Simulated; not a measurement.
# Iron, hcp under PBEsol: ground state and equation of state

What does PBEsol give for iron in the hcp structure? We relax it, solve it on a dense k-mesh, then scale the cell to 7 volumes from 88 to 112 % of the relaxed one and try a fit of the equation of state. The start is antiferromagnetic (alternate layers). The k-meshes are 14×14×8 for the relaxation; 24×24×14 for the dense run; 17×17×9 for the volumes.

This is Fe in the hcp structure; at room conditions it is bcc.

Program: an electronic-structure code. Level of theory: DFT PBEsol, plane waves (420 eV) with PAW, scalar-relativistic; PAW files made under PBE, frozen cores solved again for the functional. These are calculated values, not measurements.

## Step 1: The starting structure

It takes space group P6_3/mmc (No. 194, hexagonal). The conventional cell has a = 2.554 Å, b = 2.554 Å, c = 4.170 Å, α = 90.00°, β = 90.00°, γ = 120.00°. Fe (site symmetry -6m2) is surrounded by 12 Fe at 2.55 Å.

Structure file:

```xyz
2
Lattice="2.5538 0.0000 0.0000 -1.2769 2.2116 0.0000 0.0000 0.0000 4.1703" Properties=species:S:1:pos:R:3 pbc="T T T"
Fe    0.0000    1.4744    1.0426
Fe    1.2769    0.7372    3.1277
```

The atoms start with moments of +2.5, -2.5 μB.

## Step 2: Relaxing cell and atoms

Contents of input.yaml:

```yaml
crystal:
  lattice:
    - [2.5537576109, 0.0, 0.0]
    - [-1.2768788055, 2.2116189662, 0.0]
    - [0.0, 0.0, 4.1702861787]
  atoms:
    - { symbol: Fe, position: [0.3333333333, 0.6666666667, 0.25], spin: 2.5 }
    - { symbol: Fe, position: [0.6666666667, 0.3333333333, 0.75], spin: -2.5 }
hamiltonian:
  xc: pbesol
  pseudopotentials:
    kind: paw
    paw:
      Fe: "pseudopotentials/Fe.paw"
basis:
  ecutwfc: 420
  fft_grid_basis: typed
kpoints:
  mp_grid: { grid: [14, 14, 8], shift: [0, 0, 0] }
magnetization:
  spin_polarized: true
scf:
  occupations: { method: fermi_dirac, width: 0.05 }
relax:
  max_steps: 60
  f_tol: 0.01
  cell: {}
output:
  write_density: true
  write_potential: true
  elf: true
  volumetric_format: npy
```

Standard output:

```text
Warning: <dir> the record states the generating functional pbe (its physics header spells it `PBE`), which answers neither for hamiltonian.xc's functional nor for the pbesol family's — results may be inconsistent (PPs are generated against a specific XC)
Warning: RAYON_NUM_THREADS=2 ignored (pool sized by the plan → 2); use --threads N
Engine: dft, aarch64-unknown-linux-gnu
Pseudopotentials: kind: paw
Pseudopotential: Fe, paw, valence charge 16, recommended cutoff 420 eV (normal), <dir>
Functional definition: PBEsol
  exchange = pbesol_x
  correlation = pbesol_c
Crystal: 2 atoms, lattice volume = 23.554 Å³
Basis set: ecut = 420 eV, 463 PW (Γ), exchange–correlation on 36×36×60 points (8 copies of the dense FFT grid, shifted against one another)
Bands: 23, of which v1, the nominal top of the filled ones, is band 16 counted from 1 (15 counted from 0)
Symmetry: 12 space group operations
Space group: P-6m2 (ITA 187), of the structure as read, at distance tolerance 2.9e-5 Å
Magnetic group: BNS 194.267 (UNI 1497), of the structure as read, at distance tolerance 2.9e-5 Å
k-points: 120 of 1568 (time reversal used)
Non-local potential: Fe, projectors of the file, l = 0: 3, l = 1: 2, l = 2: 3, l = 3: 1
PAW form: soft (Blöchl's): semilocal exchange-correlation on the pseudo side does not see the compensation charge
PAW frozen core: Fe, regenerated for the run's functional, and the local potential with it (the file was generated under x = pbe(κ = 0.804, μ = 0.2195149727645171), c = pbe(β = 0.06672455060314922))
PAW one-centre angular grid: Fe, 590 points (default); XC on 64 Gauss nodes
Initial density: superposition of atomic densities (chi_scale 0.1, normalization cell)
Starting moments: Σ|m| = 5 μB on 2 of 2 sites
Starting magnetic order: antiferromagnet; an inversion exchanges its spin sublattices: spin-degenerate at every k-point
Initial wavefunctions: pseudopotential atomic-orbital guess
Functional: x = pbesol(κ = 0.804, μ = 0.12345679012345678), c = pbesol(β = 0.046)
SCF iter   1: F=—  HF=-8897.786783 eV  |F-HF|=—  |Δ(HF+E_count)|=         —  Δρ=7.79e-2 (↑7.79e-2 ↓7.79e-2)  dr2=3.58e0  dr2_m=6.79e-2  M=0.000 μB ∫|m|=4.410 μB  β_m=0.30  ethr=3.10e-3  ⟨swp⟩=4.6  Hψ=20838  notcnv=0  defer=12
Mixer restart at iter 1: flushing history
preconditioner: auto → none  [metal: Δε(μ)=0.008 eV  Ē_g=8.543 eV  σ=0.050 eV  W_gap=0.04  n_scr=8 (ndim 8)  ℏωp=30.6 eV  f_vac=0.000  D(μ)=1.90/eV (n_scr^D=22)  sad-step TF]
SCF iter   2: F=—  HF=-8896.521057 eV  |F-HF|=—  |Δ(HF+E_count)|=    1.27e0  Δρ=2.72e-2 (↑2.72e-2 ↓2.72e-2)  dr2=4.56e-1  dr2_m=1.95e-2  M=-0.000 μB ∫|m|=4.476 μB  β_m=0.37  ethr=3.10e-3  ⟨swp⟩=2.9  Hψ=11233  notcnv=0  defer=210
SCF iter   3: F=—  HF=-8896.731674 eV  |F-HF|=—  |Δ(HF+E_count)|=   2.11e-1  Δρ=8.10e-3 (↑8.10e-3 ↓8.10e-3)  dr2=1.18e-2  dr2_m=5.77e-3  M=-0.000 μB ∫|m|=4.447 μB  β_m=0.54  ethr=1.43e-3  ⟨swp⟩=2.0  Hψ=7138  notcnv=0  defer=188
SCF iter   4: F=—  HF=-8897.180890 eV  |F-HF|=—  |Δ(HF+E_count)|=         —  Δρ=2.88e-2 (↑2.88e-2 ↓2.87e-2)  dr2=7.84e-3  dr2_m=1.77e-1  M=-0.000 μB ∫|m|=3.956 μB  β_m=0.54  ethr=3.68e-5  ⟨swp⟩=3.0  Hψ=12185  notcnv=0  defer=150
Mixer restart at iter 4: flushing history
SCF iter   5: F=—  HF=-8897.258617 eV  |F-HF|=—  |Δ(HF+E_count)|=   7.77e-2  Δρ=2.15e-2 (↑2.14e-2 ↓2.15e-2)  dr2=6.11e-4  dr2_m=9.92e-2  M=0.000 μB ∫|m|=3.826 μB  β_m=0.61  ethr=2.45e-5  ⟨swp⟩=2.1  Hψ=10754  notcnv=0  defer=146
SCF iter   6: F=—  HF=-8897.313891 eV  |F-HF|=—  |Δ(HF+E_count)|=   5.53e-2  Δρ=1.43e-2 (↑1.36e-2 ↓1.43e-2)  dr2=9.36e-2  dr2_m=7.09e-3  M=-0.001 μB ∫|m|=3.794 μB  β_m=0.50  ethr=1.91e-6  ⟨swp⟩=2.9  Hψ=13322  notcnv=0  defer=146
SCF iter   7: F=—  HF=-8897.287538 eV  |F-HF|=—  |Δ(HF+E_count)|=   2.64e-2  Δρ=2.38e-3 (↑2.13e-3 ↓2.38e-3)  dr2=1.10e-4  dr2_m=1.03e-3  M=0.000 μB ∫|m|=3.595 μB  β_m=0.57  ethr=1.91e-6  ⟨swp⟩=3.0  Hψ=14379  notcnv=0  defer=133
SCF iter   8: F=—  HF=-8897.288419 eV  |F-HF|=—  |Δ(HF+E_count)|=   8.81e-4  Δρ=2.13e-3 (↑2.13e-3 ↓1.38e-3)  dr2=8.72e-4  dr2_m=4.18e-4  M=-0.001 μB ∫|m|=3.561 μB  β_m=0.68  ethr=3.44e-7  ⟨swp⟩=2.0  Hψ=8844  notcnv=0  defer=130
SCF iter   9: F=—  HF=-8897.289128 eV  |F-HF|=—  |Δ(HF+E_count)|=   7.09e-4  Δρ=2.23e-3 (↑6.81e-4 ↓2.23e-3)  dr2=1.36e-3  dr2_m=2.32e-4  M=0.003 μB ∫|m|=3.560 μB  β_m=0.53  ethr=3.44e-7  ⟨swp⟩=2.0  Hψ=9327  notcnv=0  defer=130
SCF iter  10: F=—  HF=-8897.289334 eV  |F-HF|=—  |Δ(HF+E_count)|=   2.06e-4  Δρ=4.56e-4 (↑4.56e-4 ↓3.49e-4)  dr2=9.09e-5  dr2_m=9.04e-6  M=-0.000 μB ∫|m|=3.568 μB  β_m=0.77  ethr=3.44e-7  ⟨swp⟩=2.0  Hψ=9565  notcnv=0  defer=130
SCF iter  11: F=—  HF=-8897.289457 eV  |F-HF|=—  |Δ(HF+E_count)|=   1.23e-4  Δρ=2.63e-4 (↑2.63e-4 ↓2.56e-4)  dr2=5.75e-6  dr2_m=1.23e-5  M=-0.000 μB ∫|m|=3.574 μB  β_m=0.65  ethr=2.84e-7  ⟨swp⟩=2.0  Hψ=7255  notcnv=0  defer=130
SCF iter  12: F=—  HF=-8897.289458 eV  |F-HF|=—  |Δ(HF+E_count)|=   5.35e-7  Δρ=9.28e-5 (↑9.28e-5 ↓9.06e-5)  dr2=4.82e-7  dr2_m=1.59e-6  M=-0.000 μB ∫|m|=3.574 μB  β_m=0.83  ethr=1.80e-8  ⟨swp⟩=2.3  Hψ=7569  notcnv=0  defer=130
SCF iter  13: F=—  HF=-8897.289458 eV  |F-HF|=—  |Δ(HF+E_count)|=   1.83e-7  Δρ=1.34e-5 (↑1.34e-5 ↓6.71e-6)  dr2=2.63e-8  dr2_m=1.47e-8  M=-0.000 μB ∫|m|=3.573 μB  β_m=0.75  ethr=1.51e-9  ⟨swp⟩=2.1  Hψ=7764  notcnv=0  defer=130
SCF iter  14: F=-8897.289458 eV  HF=-8897.289458 eV  |F-HF|=4.55e-8  |Δ(HF+E_count)|=   2.70e-8  Δρ=9.37e-6 (↑9.37e-6 ↓7.63e-6)  dr2=5.14e-8  dr2_m=2.68e-9  M=0.000 μB ∫|m|=3.573 μB  ethr=8.23e-11  ⟨swp⟩=4.8  Hψ=28530  notcnv=0
SCF 1 converged in 14 iterations: F = -8897.289458 eV  dr2 = 5.14e-8
relax step   1: F+E_penalty+E_count = -8897.28945769 eV  Δ(F+E_penalty+E_count) = +0.000e0 eV  max|allowed force component| = 1.850e-17 eV/Å  Δτ_max = 0.0000 Å  P = -24.663 GPa  Ω = 23.554 Å³  (14 SCF iters, dr2 threshold 1.00e-7 eV, accepted)
[... 20 lines left out ...]
relax step   2: F+E_penalty+E_count = -8897.58072755 eV  Δ(F+E_penalty+E_count) = -2.913e-1 eV  max|allowed force component| = 2.313e-17 eV/Å  Δτ_max = 0.0000 Å  P = -22.190 GPa  Ω = 21.606 Å³  energy of the carried Pulay correction = +1.261e-3 eV  (12 SCF iters, dr2 threshold 2.00e-7 eV, accepted)
[... 22 lines left out ...]
relax step   3: F+E_penalty+E_count = -8897.75854750 eV  Δ(F+E_penalty+E_count) = -1.778e-1 eV  max|allowed force component| = 8.789e-17 eV/Å  Δτ_max = 0.0000 Å  P = +3.743 GPa  Ω = 19.410 Å³  energy of the carried Pulay correction = +2.818e-3 eV  (14 SCF iters, dr2 threshold 2.00e-7 eV, accepted)
[... 20 lines left out ...]
relax step   4: F+E_penalty+E_count = -8897.76237946 eV  Δ(F+E_penalty+E_count) = -3.832e-3 eV  max|allowed force component| = 4.626e-18 eV/Å  Δτ_max = 0.0000 Å  P = -0.470 GPa  Ω = 19.660 Å³  energy of the carried Pulay correction = +2.631e-3 eV  (13 SCF iters, dr2 threshold 2.00e-7 eV, accepted)
[... 14 lines left out ...]
relax step   5: F+E_penalty+E_count = -8897.76256103 eV  Δ(F+E_penalty+E_count) = -1.816e-4 eV  max|allowed force component| = 4.857e-17 eV/Å  Δτ_max = 0.0000 Å  P = +0.081 GPa  Ω = 19.628 Å³  energy of the carried Pulay correction = +2.655e-3 eV  (9 SCF iters, dr2 threshold 2.00e-7 eV, accepted)
[... 14 lines left out ...]
relax step   6: F+E_penalty+E_count = -8897.76256236 eV  Δ(F+E_penalty+E_count) = -1.327e-6 eV  max|allowed force component| = 2.776e-17 eV/Å  Δτ_max = 0.0000 Å  P = -0.000 GPa  Ω = 19.632 Å³  energy of the carried Pulay correction = +2.651e-3 eV  (8 SCF iters, dr2 threshold 1.22e-7 eV, accepted)
[... 17 lines left out ...]
relax step   7: F+E_penalty+E_count = -8897.76051682 eV  Δ(F+E_penalty+E_count) = +2.046e-3 eV  max|allowed force component| = 2.776e-17 eV/Å  Δτ_max = 0.0000 Å  P = +0.001 GPa  Ω = 19.632 Å³  stress off target by 9.79e-3 GPa  SCF on the basis re-selected at this cell (its energy is not comparable with the rows above)  (11 SCF iters)
basis re-selected at this cell: Δ(F+E_penalty+E_count) = +2.046e-3 eV, ΔP = +0.001 GPa vs the last step (what re-selecting the basis moved, of the pressure what is left beyond the Pulay correction that the steps carried, after the strain that the cell walked since its last selection, with what the two solves' SCF thresholds leave and, on support functions, any second-order correction that the steps lacked; it is no measure of the basis error at this ecutwfc). The dense FFT grid was sized anew with the basis: this SCF ran on 18×18×27 points, the steps before it on 18×18×30, so part of this shift can come from that change (see relax.cell in the input reference). This SCF's stress stands 9.79e-3 GPa from its target on what of the cell is left free (relax.cell.stress_tol is 5.00e-2 GPa) and its largest allowed force component is 2.78e-17 eV/Å (relax.f_tol is 1.00e-2 eV/Å): within both
SCF converged after 11 iterations
Magnetization: -0.0000 μB (16.0000 up, 16.0000 down)
Absolute magnetization: 0.0000 μB (∫|ρ↑−ρ↓|, with the PAW one-centre terms)
Spin contamination: 0.0000 ħ² per cell (⟨S²⟩ above its minimum at these occupations)
Per-site moments (μB) at R_I (Å): [(-9.634646852252859e-8, 0.9807373808320574), (9.628266085850048e-8, 0.9807373808320574)]
Free energy (F): -8897.760517 eV
Harris-Foulkes:  -8897.760517 eV  (|F-HF|=0.00e0)
Internal energy: -8897.738793 eV  (E = F + TS)
E sigma→0 (E₀):  -8897.749655 eV
Entropy (-TS):   -0.021724 eV (-10.862 meV/atom)
Fermi energy:    21.879107 eV
--- Per-component energies (eV) ---
  E_band       = -327.564369
  E_kinetic    = 713.688063
  E_local      = -3756.993642  (includes V_loc(G=0)·N_el)
  E_nonlocal   = 427.975310
  E_hartree    = 1591.423202
  E_xc         = -238.735299
  E_vxc        = -308.867914  (∫ρ·V_xc dr)
  E_paw        = -2663.858752  (= ΣΔE_a)
  E_vpaw       = -586.214314  (= ΣTr[D̂ρ^β])
  E_aug_tail   = 0.001830  (compensation charges beyond the density's cutoff)
  E_ewald      = -4971.597908
  E_core_change = 0.358403  (= ΣΔE_core)
  E_smearing   = -0.021724  (= −TS)
  E_closure    = -0.000000  (closes the sum)
  Σ components = -8897.760517   (vs F -8897.760517, Δ=0.00e0)
--- Forces (eV/Å), atoms counted from 1 ---
  atom   1  Fe    -0.00000000    -0.00000000     0.00000000
  atom   2  Fe     0.00000000     0.00000000     0.00000000
  max |Σ_I F_I| component: 0.00e0 eV/Å
--- Stress (GPa, compression-positive) ---
       -0.003349      -0.000000       0.000000
        0.000000      -0.003349       0.000000
        0.000000       0.000000       0.009785
  P = ⅓ Tr σ = 0.0010 GPa (0.010 kbar)
--- Band table (eV; the first three rows and the last of 240) ---
  k-point 0 ↑: bands = ["-65.1457", "-64.9850", "-31.6619", "-31.0344", "-31.0344", "-30.9230", "-30.9230", "-30.9078", "12.5981", "16.6396", "20.1146", "20.1146", "20.2599", "20.6181", "20.6181", "20.9827", "20.9827", "22.3311", "22.6560", "22.6560", "30.9980", "43.4378", "47.0950"]
  k-point 1 ↑: bands = ["-65.1396", "-64.9911", "-31.6341", "-31.0302", "-31.0302", "-30.9375", "-30.9273", "-30.9273", "12.7802", "16.6193", "20.0398", "20.0398", "20.1920", "20.5445", "20.5445", "21.1455", "21.1455", "21.7839", "22.6544", "22.6544", "31.8506", "43.3163", "46.6873"]
  k-point 2 ↑: bands = ["-65.1222", "-65.0086", "-31.5546", "-31.0215", "-31.0181", "-31.0181", "-30.9394", "-30.9394", "13.3099", "16.4760", "19.9356", "19.9356", "20.0106", "20.3635", "20.3635", "20.7028", "21.4987", "21.4987", "22.6169", "22.6169", "33.9110", "42.9516", "45.7568"]
  k-point 119 ↓: bands = ["-64.9738", "-64.9738", "-31.4978", "-31.4978", "-31.3005", "-31.3005", "-31.0314", "-31.0314", "18.0404", "18.0404", "18.6298", "18.6298", "19.5067", "19.5067", "21.1536", "21.1536", "22.7012", "22.7012", "28.5856", "28.5856", "31.2096", "31.2096", "33.9690"]
--- Relaxed structure (6 steps of the walk, 6 accepted, 1 SCFs on fresh bases) ---
  F+E_penalty+E_count = -8897.76051682 eV   max|allowed force component| = 2.776e-17 eV/Å   (the final SCF, on the basis selected at the relaxed cell)
  cell:  # Å, volume = 19.6323 Å³
    - [2.4300542358357067, 2.7469227025976854e-11, 0.0]
    - [-1.215027117941642, 2.1044887007939685, 0.0]
    - [0.0, 0.0, 3.8389233655741815]
  atoms:
    - { symbol: Fe, position: [0.3333333333333333, 0.6666666666666665, 0.24999999999999994] }
    - { symbol: Fe, position: [0.6666666666666665, 0.3333333333333332, 0.7499999999999998] }
```

Run time: 77 s. Hardware: 2 threads of Arm Neoverse V1, shared host; peak memory 0.42 GiB.

The walk, from the log:

```tsv
step	energy change (meV/atom)	largest force (eV/Å)	pressure (GPa)	volume (Å³/atom)
1	0.00	0.0000	-24.66	11.777
2	-145.63	0.0000	-22.19	10.803
3	-234.54	0.0000	3.74	9.705
4	-236.46	0.0000	-0.47	9.830
5	-236.55	0.0000	0.08	9.814
6	-236.55	0.0000	0.00	9.816
7	-235.53	0.0000	0.00	9.816
```

Steps that repeat a cell are solved on a basis chosen anew, so their changes of energy are no gain of the relaxation.

The cell of the run, before and after:

|  | before | after | change |
| --- | --- | --- | --- |
| a (Å) | 2.554 | 2.430 | -4.8 % |
| b (Å) | 2.554 | 2.430 | -4.8 % |
| c (Å) | 4.170 | 3.839 | -7.9 % |
| volume (Å³/atom) | 11.777 | 9.816 | -16.6 % |
| shortest distance (Å) | 2.554 | 2.378 | -6.9 % |
| space group (spins left aside) | P6_3/mmc | P6_3/mmc | same |

## Step 3: Single point on a dense mesh

input.yaml: that of step 2 with these lines changed.

```diff
@@ -2,5 +2,5 @@
   lattice:
-    - [2.5537576109, 0.0, 0.0]
-    - [-1.2768788055, 2.2116189662, 0.0]
-    - [0.0, 0.0, 4.1702861787]
+    - [2.4300542358, 0.0, 0.0]
+    - [-1.2150271179, 2.1044887008, 0.0]
+    - [0.0, 0.0, 3.8389233656]
   atoms:
@@ -18,3 +18,3 @@
 kpoints:
-  mp_grid: { grid: [14, 14, 8], shift: [0, 0, 0] }
+  mp_grid: { grid: [24, 24, 14], shift: [0, 0, 0] }
 magnetization:
@@ -23,6 +23,2 @@
   occupations: { method: fermi_dirac, width: 0.05 }
-relax:
-  max_steps: 60
-  f_tol: 0.01
-  cell: {}
 output:
```

Standard output, cut to the lines that bear on the results:

```text
Warning: <dir> the record states the generating functional pbe (its physics header spells it `PBE`), which answers neither for hamiltonian.xc's functional nor for the pbesol family's — results may be inconsistent (PPs are generated against a specific XC)
Warning: RAYON_NUM_THREADS=2 ignored (pool sized by the plan → 2); use --threads N
[...]
Pseudopotentials: kind: paw
Pseudopotential: Fe, paw, valence charge 16, recommended cutoff 420 eV (normal), <dir>
Functional definition: PBEsol
[...]
Crystal: 2 atoms, lattice volume = 19.632 Å³
Basis set: ecut = 420 eV, 391 PW (Γ)
Bands: 23, of which v1, the nominal top of the filled ones, is band 16 counted from 1 (15 counted from 0)
Symmetry: 12 space group operations
Space group: P-6m2 (ITA 187), of the structure as read, at distance tolerance 2.7e-5 Å
Magnetic group: BNS 194.267 (UNI 1497), of the structure as read, at distance tolerance 2.7e-5 Å
k-points: 488 of 8064 (time reversal used)
[...]
Starting moments: Σ|m| = 5 μB on 2 of 2 sites
Starting magnetic order: antiferromagnet; an inversion exchanges its spin sublattices: spin-degenerate at every k-point
[...]
SCF iter   1: F=—  HF=-8900.019709 eV  |F-HF|=—  |Δ(HF+E_count)|=         —  Δρ=2.47e-1 (↑2.47e-1 ↓2.47e-1)  dr2=6.38e0  dr2_m=8.66e0  M=-0.000 μB ∫|m|=1.251 μB  β_m=0.30  ethr=3.10e-3  ⟨swp⟩=5.1  Hψ=87442  notcnv=0  defer=51
[...]
SCF iter  14: F=-8897.761336 eV  HF=-8897.761336 eV  |F-HF|=1.16e-10  |Δ(HF+E_count)|=  1.64e-11  Δρ=4.22e-7 (↑4.22e-7 ↓3.70e-7)  dr2=1.20e-10  dr2_m=3.19e-13  M=0.000 μB ∫|m|=0.000 μB  ethr=1.00e-12  ⟨swp⟩=3.8  Hψ=66007  notcnv=0
[...]
WARN: the starting moments were not kept: the SCF closed with an absolute magnetisation of 1.1e-6 μB, where they sum to 5 μB in size (2 sites). That is at most 0.1 of that sum. Measured as dr2_m measures the in/out step, that magnetisation stands 1.1e-12 eV from none, at or under the [...]
SCF converged after 14 iterations
Magnetization: 0.0000 μB (16.0000 up, 16.0000 down)
Absolute magnetization: 0.0000 μB (∫|ρ↑−ρ↓|, with the PAW one-centre terms)
Spin contamination: 0.0000 ħ² per cell (⟨S²⟩ above its minimum at these occupations)
Per-site moments (μB) at R_I (Å): [(5.644981505441864e-7, 0.9807373808332228), (-4.2636087402575796e-7, 0.9807373808332228)]
Free energy (F): -8897.761336 eV
[...]
E sigma→0 (E₀):  -8897.751086 eV
Entropy (-TS):   -0.020501 eV (-10.251 meV/atom)
Fermi energy:    21.886955 eV
[...]
--- Band table (eV; the first three rows and the last of 976) ---
[... band rows left out ...]
[...]
```

Wall time 1.7 min (2 threads of Arm Neoverse V1, shared host); peak memory 0.82 GiB.

Density in a lattice plane of the grid's cell (edges 2.43 and 3.84 Å, at 0.333 of the third edge), which holds Fe. It is the smooth density of the valence electrons, not physical close to the nuclei.

Ten even steps from '0' (0.33 e/Å³) to '9' (32.58 e/Å³):
```
0000000000000000
0000000000111000
0000000012332100
0000000135775310
0000000136997420
0000000135775310
0000000012332100
0000000000111000
0000000000000000
0000000000000000
0000000000000000
0000000000000000
0000000000000000
0000000000000000
0000000000000000
0000000000000000
0000000000000000
0000000000000000
0000000000000000
0000000000000000
```
Columns run along the first of these edges and rows up along the second, over one cell in 16 and 20 even steps from the bottom left corner. Atoms in the plane (fractional): Fe at (0.67, 0.75).

## Step 4: The cell scaled to 88 % of its volume

Contents of input.yaml:

```yaml
crystal:
  lattice:
    - [2.3286820239, 0.0, 0.0]
    - [-1.164341012, 2.01669779, 0.0]
    - [0.0, 0.0, 3.6787787287]
  atoms:
    - { symbol: Fe, position: [0.3333333333, 0.6666666667, 0.25], spin: 2.5 }
    - { symbol: Fe, position: [0.6666666667, 0.3333333333, 0.75], spin: -2.5 }
hamiltonian:
  xc: pbesol
  pseudopotentials:
    kind: paw
    paw:
      Fe: "pseudopotentials/Fe.paw"
basis:
  ecutwfc: 420
  fft_grid_basis: typed
kpoints:
  mp_grid: { grid: [17, 17, 9], shift: [0, 0, 0] }
magnetization:
  spin_polarized: true
scf:
  occupations: { method: fermi_dirac, width: 0.05 }
  lower_state_search: "off"
output:
  stress: true
```

Standard output, cut to the lines that bear on the results:

```text
Warning: <dir> the record states the generating functional pbe (its physics header spells it `PBE`), which answers neither for hamiltonian.xc's functional nor for the pbesol family's — results may be inconsistent (PPs are generated against a specific XC)
Warning: RAYON_NUM_THREADS=2 ignored (pool sized by the plan → 2); use --threads N
[...]
Pseudopotentials: kind: paw
Pseudopotential: Fe, paw, valence charge 16, recommended cutoff 420 eV (normal), <dir>
Functional definition: PBEsol
[...]
Crystal: 2 atoms, lattice volume = 17.276 Å³
Basis set: ecut = 420 eV, 313 PW (Γ)
Bands: 23, of which v1, the nominal top of the filled ones, is band 16 counted from 1 (15 counted from 0)
Symmetry: 12 space group operations
Space group: P-6m2 (ITA 187), of the structure as read, at distance tolerance 2.6e-5 Å
Magnetic group: BNS 194.267 (UNI 1497), of the structure as read, at distance tolerance 2.6e-5 Å
k-points: 165 of 2601 (time reversal used)
[...]
Starting moments: Σ|m| = 5 μB on 2 of 2 sites
Starting magnetic order: antiferromagnet; an inversion exchanges its spin sublattices: spin-degenerate at every k-point
[...]
SCF iter  24: F=-8897.399811 eV  HF=-8897.399811 eV  |F-HF|=9.48e-9  |Δ(HF+E_count)|=  3.69e-10  Δρ=3.71e-6 (↑3.40e-6 ↓3.71e-6)  dr2=9.67e-9  dr2_m=1.15e-11  M=-0.000 μB ∫|m|=0.000 μB  ethr=1.00e-12  ⟨swp⟩=1.0  Hψ=18722  notcnv=0
WARN: the starting moments were not kept: the SCF closed with an absolute magnetisation of 7.1e-6 μB, where they sum to 5 μB in size (2 sites). That is at most 0.1 of that sum. Measured as dr2_m measures the in/out step, that magnetisation stands 5.7e-11 eV from none, at or under the [...]
SCF converged after 24 iterations
Magnetization: -0.0000 μB (16.0000 up, 16.0000 down)
Absolute magnetization: 0.0000 μB (∫|ρ↑−ρ↓|, with the PAW one-centre terms)
Spin contamination: 0.0000 ħ² per cell (⟨S²⟩ above its minimum at these occupations)
Per-site moments (μB) at R_I (Å): [(1.6317554135003849e-6, 0.9398249122169402), (-5.184283965272298e-6, 0.9398249122169402)]
Free energy (F): -8897.399811 eV
[...]
E sigma→0 (E₀):  -8897.391184 eV
Entropy (-TS):   -0.017254 eV (-8.627 meV/atom)
Fermi energy:    25.449297 eV
[...]
--- Stress (GPa, compression-positive) ---
       54.445945      -0.000000       0.000000
        0.000000      54.445945       0.000000
        0.000000       0.000000      56.911859
  P = ⅓ Tr σ = 55.2679 GPa (552.679 kbar)
```

Wall time 18 s (2 threads of Arm Neoverse V1, shared host); peak memory 0.39 GiB.

(Part 1 of 2 ends here.)
